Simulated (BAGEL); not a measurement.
**BHOF2 (difluorohydroxyborane) at HF/6-31G(d) (density fitting with cc-pvqz-jkfit, spherical functions)**

What is the vertical singlet–triplet gap of BHOF2 (difluorohydroxyborane) at HF/6-31G* (density fitting with cc-pvqz-jkfit, spherical functions)? 

Program for the calculation: BAGEL 1.2.2.

2 further runs of the same task are left out: 2 set aside as unsound or not needed.

**1. The structure to begin with**

The species is BHOF2 (5 atoms), meant as a singlet with charge 0. As SMILES, `OB(F)F`. The coordinates come from a PBE0-D4/def2-TZVP relaxation.

Bond lengths: O1–B2 1.345 Å, B2–F3 1.317 Å, B2–F4 1.327 Å, O1–H5 0.960 Å. Angles: O1–B2–F3 119.5°, O1–B2–F4 122.2°, F3–B2–F4 118.3°, B2–O1–H5 113.5°.

**2. A single-point energy at HF/6-31G(d) (density fitting with cc-pvqz-jkfit, spherical functions)**

input.json

```json
{ "bagel" : [

{
  "title" : "molecule",
  "basis" : "6-31gs.json",
  "df_basis" : "cc-pvqz-jkfit",
  "angstrom" : true,
  "geometry" : [
    { "atom" : "O", "xyz" : [    0.038630,    1.000750,    0.174310 ] },
    { "atom" : "B", "xyz" : [    0.105760,   -0.342460,    0.137210 ] },
    { "atom" : "F", "xyz" : [    0.731030,   -0.986880,    1.100700 ] },
    { "atom" : "F", "xyz" : [   -0.439530,   -1.051930,   -0.843330 ] },
    { "atom" : "H", "xyz" : [   -0.435890,    1.380520,   -0.568880 ] }
  ]
},
{
  "title" : "hf"
},
{
  "title" : "print",
  "file" : "orbitals.molden",
  "orbitals" : true
}

]}
```

The basis set 6-31G* is read from a file made from the Basis Set Exchange's data (not shown).

Started as:

```sh
$ BAGEL_NUM_THREADS=1 BAGEL input.json > input.out
```

What it wrote:

```text
* using 1 threads per process

  ===============================================================
  ===============================================================

  *** Geometry ***

  { "atom" : "O", "xyz" : [      0.073000,      1.891143,      0.329398 ] },
  { "atom" : "B", "xyz" : [      0.199857,     -0.647156,      0.259289 ] },
  { "atom" : "F", "xyz" : [      1.381446,     -1.864933,      2.080022 ] },
  { "atom" : "F", "xyz" : [     -0.830591,     -1.987860,     -1.593663 ] },
  { "atom" : "H", "xyz" : [     -0.823713,      2.608805,     -1.075027 ] },

  Number of auxiliary basis functions:      475

  Since a DF basis is specified, we compute 2- and 3-index integrals:
    o Being stored without compression. Storage requirement is 0.013 GB

  Number of basis functions:       58
  Number of electrons      :       32

    * METHOD: MOLECULE                             0.15

  *** RHF ***

  === Nuclear Repulsion ===
   112.7255987173

      * DIIS with orbital gradients will be used.

  === RHF iteration (6-31gs.json) ===
      0       -298.95926590          0.03147037           0.03
      1       -299.11903345          0.01857642           0.03
      2       -299.18696843          0.00130744           0.03
      3       -299.18750075          0.00021701           0.03
      4       -299.18751527          0.00007928           0.03
      5       -299.18751730          0.00002846           0.03
      6       -299.18751759          0.00000740           0.03
      7       -299.18751762          0.00000196           0.03
      8       -299.18751762          0.00000086           0.03
      9       -299.18751762          0.00000026           0.03
     10       -299.18751762          0.00000007           0.03
     11       -299.18751762          0.00000003           0.03
     12       -299.18751762          0.00000001           0.03
    * SCF iteration converged.

    * Permanent dipole moment:
           (    0.377775,    -0.490803,     0.570858) a.u.

    * METHOD: HF                                   0.44

    * METHOD: PRINT                                0.01

  ===============================================================
```

Wall time 0.76 s (1 thread of Arm Neoverse V2, shared host).

**3. The triplet, same level**

hf.json

```json
{ "bagel" : [

{
  "title" : "molecule",
  "basis" : "6-31gs.json",
  "df_basis" : "cc-pvqz-jkfit",
  "angstrom" : true,
  "geometry" : [
    { "atom" : "O", "xyz" : [       0.038630,       1.000750,       0.174310 ] },
    { "atom" : "B", "xyz" : [       0.105760,      -0.342460,       0.137210 ] },
    { "atom" : "F", "xyz" : [       0.731030,      -0.986880,       1.100700 ] },
    { "atom" : "F", "xyz" : [      -0.439530,      -1.051930,      -0.843330 ] },
    { "atom" : "H", "xyz" : [      -0.435890,       1.380520,      -0.568880 ] }
  ]
},

{ "title" : "uhf", "nopen" : 2 },

{ "title" : "print", "file" : "orbitals.molden", "orbitals" : true }

]}
```

The basis set 6-31G* is read from a file made from the Basis Set Exchange's data (not shown).

Started as:

```sh
$ BAGEL_NUM_THREADS=1 BAGEL hf.json > hf.out
```

What it wrote:

```text
* using 1 threads per process

  ===============================================================
  ===============================================================

  *** Geometry ***

  { "atom" : "O", "xyz" : [      0.073000,      1.891143,      0.329398 ] },
  { "atom" : "B", "xyz" : [      0.199857,     -0.647156,      0.259289 ] },
  { "atom" : "F", "xyz" : [      1.381446,     -1.864933,      2.080022 ] },
  { "atom" : "F", "xyz" : [     -0.830591,     -1.987860,     -1.593663 ] },
  { "atom" : "H", "xyz" : [     -0.823713,      2.608805,     -1.075027 ] },

  Number of auxiliary basis functions:      475

  Since a DF basis is specified, we compute 2- and 3-index integrals:
    o Being stored without compression. Storage requirement is 0.013 GB

  Number of basis functions:       58
  Number of electrons      :       32

    * METHOD: MOLECULE                             0.16

  *** Open-shell HF ***

  === Nuclear Repulsion ===
   112.7255987173

      * DIIS with orbital gradients will be used.

  === UHF iteration (6-31gs.json) ===
      0       -298.62121378          0.05309843           0.06
      1       -298.77052450          0.03475471           0.05
      2       -298.82100229          0.02112243           0.06
      3       -298.84745297          0.00237559           0.06
      4       -298.85208096          0.00108685           0.06
      5       -298.85343998          0.00051257           0.06
      6       -298.85378991          0.00013061           0.06
      7       -298.85380443          0.00005660           0.05
      8       -298.85380781          0.00002407           0.05
      9       -298.85380799          0.00000614           0.06
     10       -298.85380802          0.00000173           0.05
     11       -298.85380802          0.00000070           0.06
     12       -298.85380802          0.00000026           0.05
     13       -298.85380802          0.00000010           0.06
     14       -298.85380802          0.00000005           0.06
     15       -298.85380802          0.00000002           0.06
     16       -298.85380802          0.00000001           0.06
    * SCF iteration converged.

    * S^2 (UHF) is 2.0054

    * Permanent dipole moment:
           (   -0.435689,     0.452172,    -0.670978) a.u.

    * METHOD: UHF                                  1.02

    * METHOD: PRINT                                0.01

  ===============================================================
```

Wall time 1.4 s (1 thread of Arm Neoverse V2, shared host).

**4. Outcome**

At HF/6-31G* (density fitting with cc-pvqz-jkfit, spherical functions):

```
                                        quantity          value
                           singlet: total energy  -299.18752 Eh
                          singlet: dipole moment         2.14 D
                            singlet: HOMO energy      -15.11 eV
                            singlet: LUMO energy        5.66 eV
                          singlet: HOMO–LUMO gap       20.77 eV
                           triplet: total energy  -298.85381 Eh
                          triplet: dipole moment         2.34 D
                                   triplet: ⟨S²⟩          2.005
vertical energy of the triplet above the singlet       9.081 eV
```

At this shape the triplet lies 9.08 eV (876 kJ/mol) above the singlet.
